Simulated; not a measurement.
# K4NaCl5: the cost of one run

Computed with an electronic-structure code (DFT PBE, scalar-relativistic, plane waves, PAW, unless a step's input says otherwise).

## (1) Starting point

The structure is orthorhombic, space group Immm (No. 71). Conventional cell: a = 4.334 Å, b = 6.206 Å, c = 21.870 Å, α = 90.00°, β = 90.00°, γ = 90.00°. K (site symmetry mm2) is surrounded by 6 Cl at 3.05 to 3.13 Å. K (site symmetry mm2) has 6 Cl at 3.11 to 3.17 Å as nearest neighbours. Na (site symmetry mmm) is surrounded by 6 Cl at 2.91 to 3.10 Å. Around Cl (site symmetry mm2) lie 6 K at 3.11 to 3.13 Å. Cl (site symmetry mm2) is surrounded by 2 Na at 2.91 Å and 4 K at 3.11 to 3.17 Å. Cl (site symmetry mmm) is surrounded by 4 K at 3.05 Å and 2 Na at 3.10 Å.

As a file:

```cif
data_structure
_symmetry_space_group_name_H-M 'P 1'
_symmetry_Int_Tables_number 1
_cell_length_a 8.6677
_cell_length_b 11.5713
_cell_length_c 12.4112
_cell_angle_alpha 105.554
_cell_angle_beta 90.000
_cell_angle_gamma 100.793
_cell_volume 1176.33
loop_
_atom_site_label
_atom_site_type_symbol
_atom_site_fract_x
_atom_site_fract_y
_atom_site_fract_z
_atom_site_occupancy
K1 K 0.29910 0.19639 0.29910 1
K2 K 0.79910 0.19639 0.29910 1
K3 K 0.79910 0.19639 0.79910 1
K4 K 0.29910 0.19639 0.79910 1
K5 K 0.09747 0.38989 0.09747 1
K6 K 0.59747 0.38989 0.09747 1
K7 K 0.59747 0.38989 0.59747 1
K8 K 0.09747 0.38989 0.59747 1
K9 K 0.40253 0.61011 0.40253 1
K10 K 0.90253 0.61011 0.40253 1
K11 K 0.90253 0.61011 0.90253 1
K12 K 0.40253 0.61011 0.90253 1
K13 K 0.20090 0.80361 0.20090 1
K14 K 0.70090 0.80361 0.20090 1
K15 K 0.70090 0.80361 0.70090 1
K16 K 0.20090 0.80361 0.70090 1
Na1 Na 0.00000 0.00000 0.00000 1
Na2 Na 0.50000 0.00000 0.00000 1
Na3 Na 0.50000 0.00000 0.50000 1
Na4 Na 0.00000 0.00000 0.50000 1
Cl1 Cl 0.89922 0.59688 0.14922 1
Cl2 Cl 0.39922 0.59688 0.14922 1
Cl3 Cl 0.39922 0.59688 0.64922 1
Cl4 Cl 0.89922 0.59688 0.64922 1
Cl5 Cl 0.20555 0.82220 0.45555 1
Cl6 Cl 0.70555 0.82220 0.45555 1
Cl7 Cl 0.70555 0.82220 0.95555 1
Cl8 Cl 0.20555 0.82220 0.95555 1
Cl9 Cl 0.00000 0.00000 0.25000 1
Cl10 Cl 0.50000 0.00000 0.25000 1
Cl11 Cl 0.50000 0.00000 0.75000 1
Cl12 Cl 0.00000 0.00000 0.75000 1
Cl13 Cl 0.79445 0.17780 0.04445 1
Cl14 Cl 0.29445 0.17780 0.04445 1
Cl15 Cl 0.29445 0.17780 0.54445 1
Cl16 Cl 0.79445 0.17780 0.54445 1
Cl17 Cl 0.10078 0.40312 0.35078 1
Cl18 Cl 0.60078 0.40312 0.35078 1
Cl19 Cl 0.60078 0.40312 0.85078 1
Cl20 Cl 0.10078 0.40312 0.85078 1
```

The runs take a perfect supercell of 40 atoms; the defect goes to fractional position (0.299, 0.196, 0.299).

## (2) The perfect supercell

Contents of input.yaml:

```yaml
crystal:
  lattice:
    - [-8.667693, 0.0, -1.0e-06]
    - [2.166923, -3.102797, 10.934849]
    - [0.0, 12.411188, 0.0]
  atoms:
    - { symbol: K, position: [0.299098, 0.196392, 0.299098] }
    - { symbol: K, position: [0.799098, 0.196392, 0.299098] }
    - { symbol: K, position: [0.799098, 0.196392, 0.799098] }
    - { symbol: K, position: [0.299098, 0.196392, 0.799098] }
    - { symbol: K, position: [0.097472, 0.389889, 0.097472] }
    - { symbol: K, position: [0.597472, 0.389889, 0.097472] }
    - { symbol: K, position: [0.597472, 0.389889, 0.597472] }
    - { symbol: K, position: [0.097472, 0.389889, 0.597472] }
    - { symbol: K, position: [0.402528, 0.610111, 0.402528] }
    - { symbol: K, position: [0.902528, 0.610111, 0.402528] }
    - { symbol: K, position: [0.902528, 0.610111, 0.902528] }
    - { symbol: K, position: [0.402528, 0.610111, 0.902528] }
    - { symbol: K, position: [0.200902, 0.803608, 0.200902] }
    - { symbol: K, position: [0.700902, 0.803608, 0.200902] }
    - { symbol: K, position: [0.700902, 0.803608, 0.700902] }
    - { symbol: K, position: [0.200902, 0.803608, 0.700902] }
    - { symbol: Na, position: [0.0, 0.0, 0.0] }
    - { symbol: Na, position: [0.5, 0.0, 0.0] }
    - { symbol: Na, position: [0.5, 0.0, 0.5] }
    - { symbol: Na, position: [0.0, 0.0, 0.5] }
    - { symbol: Cl, position: [0.899219, 0.596876, 0.149219] }
    - { symbol: Cl, position: [0.399219, 0.596876, 0.149219] }
    - { symbol: Cl, position: [0.399219, 0.596876, 0.649219] }
    - { symbol: Cl, position: [0.899219, 0.596876, 0.649219] }
    - { symbol: Cl, position: [0.20555, 0.822201, 0.45555] }
    - { symbol: Cl, position: [0.70555, 0.822201, 0.45555] }
    - { symbol: Cl, position: [0.70555, 0.822201, 0.95555] }
    - { symbol: Cl, position: [0.20555, 0.822201, 0.95555] }
    - { symbol: Cl, position: [0.0, 0.0, 0.25] }
    - { symbol: Cl, position: [0.5, 0.0, 0.25] }
    - { symbol: Cl, position: [0.5, 0.0, 0.75] }
    - { symbol: Cl, position: [0.0, 0.0, 0.75] }
    - { symbol: Cl, position: [0.79445, 0.177799, 0.04445] }
    - { symbol: Cl, position: [0.29445, 0.177799, 0.04445] }
    - { symbol: Cl, position: [0.29445, 0.177799, 0.54445] }
    - { symbol: Cl, position: [0.79445, 0.177799, 0.54445] }
    - { symbol: Cl, position: [0.100781, 0.403124, 0.350781] }
    - { symbol: Cl, position: [0.600781, 0.403124, 0.350781] }
    - { symbol: Cl, position: [0.600781, 0.403124, 0.850781] }
    - { symbol: Cl, position: [0.100781, 0.403124, 0.850781] }
basis:
  ecutwfc: 420
  fft_grid_basis: typed
kpoints:
  mp_grid: { grid: [2, 1, 1] }
hamiltonian:
  xc: pbe
scf:
  occupations: { method: gaussian, width: 0.05 }
output:
  forces: true
  stress: false
  eigenvalues: true
  bader: false
  write_density: true
  volumetric_format: npy
```

On the command line:

```sh
$ dft run input.yaml --threads 4 --pin off --max-ram 10240MiB --backend cpu --events-out ev --progress --plain --runs-dir out
```

Q: Estimate wall time and peak memory on 4 threads of Arm Neoverse N1, shared host.

About 14 s, with a peak of 2.3 GiB.
